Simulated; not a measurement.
# Te3Pd: what a guessed cell relaxes into, part 4 of 4

Aim: relax a trial structure of Te3Pd and see where it ends.

DFT PBE, scalar-relativistic, plane waves, PAW.

## (6) Variant: dr2_threshold 1.0e-09

Input file input.yaml:

```yaml
crystal:
  lattice:
    - [5.8921672136, 0.0, 0.0]
    - [0.0, 5.8921672136, 0.0]
    - [0.0, 0.0, 5.8921672136]
  atoms:
    - { symbol: Te, position: [0.25, 0.0, 0.5] }
    - { symbol: Te, position: [0.75, 0.0, 0.5] }
    - { symbol: Te, position: [0.5, 0.25, 0.0] }
    - { symbol: Te, position: [0.5, 0.75, 0.0] }
    - { symbol: Te, position: [0.0, 0.5, 0.25] }
    - { symbol: Te, position: [0.0, 0.5, 0.75] }
    - { symbol: Pd, position: [0.0, 0.0, 0.0] }
    - { symbol: Pd, position: [0.5, 0.5, 0.5] }
basis:
  ecutwfc: 420
kpoints:
  mp_grid: { grid: [6, 6, 6] }
hamiltonian:
  xc: pbe
scf:
  occupations: { method: gaussian, width: 0.1 }
  convergence: { dr2_threshold: 1.0e-09 }
output:
  forces: true
  eigenvalues: true
  stress: true
```

Run with:

```
dft run input.yaml --threads 1 --pin off --max-ram 2560MiB --backend cpu --events-out ev --progress --plain --runs-dir out
```

Output, shortened:

```text
Warning: output.stress: scf.convergence.dr2_threshold = 1e-9 eV is looser than the 8e-10 eV advised for a printed stress (1e-10 eV for each atom of the cell: 8). What an SCF threshold leaves in a stress goes as its square root, and in the free energy as the threshold itself, and one [...]
Warning: RAYON_NUM_THREADS=1 ignored (pool sized by the plan → 1); use --threads N
[...]
Pseudopotentials: kind: paw
Pseudopotential: Te, paw, valence charge 16, recommended cutoff 420 eV (normal), Te.paw
Pseudopotential: Pd, paw, valence charge 18, recommended cutoff 420 eV (normal), Pd.paw
[...]
  atom   2  Te    -0.00000000     0.00000000     0.00000000
  atom   3  Te    -0.00000000    -0.00000000     0.00000000
  atom   4  Te     0.00000000     0.00000000     0.00000000
  atom   5  Te     0.00000000     0.00000000    -0.00000000
  atom   6  Te     0.00000000     0.00000000     0.00000000
  atom   7  Pd     0.00000000    -0.00000000     0.00000000
  atom   8  Pd     0.00000000     0.00000000    -0.00000000
[...]
--- Stress (GPa, compression-positive) ---
       -0.000128       0.000000       0.000000
       -0.000000      -0.000128       0.000000
        0.000000       0.000000      -0.000128
  P = ⅓ Tr σ = -0.0001 GPa (-0.001 kbar)
--- Band table (eV; the first three rows and the last of 20) ---
[...]
```

Run time: 16 s. Hardware: 1 thread of AMD EPYC 7B13 (Zen 3), shared host; peak memory 0.61 GiB.

```tsv
run	ending	energy change	pressure (GPa)	gap (eV)	force (eV/Å)	cycles	time
step 5	converged	0	0.0	0.00	0.00	-	71 s
variant	converged	0.0 meV/atom	0.0	0.00	0.00	8	16 s
```

Same state: the changed convergence setting leaves the energy within 0.5 meV/atom.

## (7) What came out

This closing draws on all 4 parts. Changes of volume or cell count from the first structure of part 1.

| quantity | value |
| --- | --- |
| symmetry at the end (tolerance 0.05 Å) | space group Pm-3n (No. 223) |
| conventional cell | a = 5.892 Å, b = 5.892 Å, c = 5.892 Å, α = 90.00°, β = 90.00°, γ = 90.00° |
| volume | 25.57 Å³/atom |
| energy over the elements | +0.44 eV/atom |
| gap on the mesh | none (metal) |

What this shows: The space group Pm-3n (No. 223) is kept, and the volume per atom shrinks by 17.2 % from the first guess. With a positive formation energy it can't be a ground state. No finished test with a distortion of lower symmetry is shown, so the end may be a saddle point. The runs treat Te without spin-orbit coupling. Other magnetic orders were not searched.
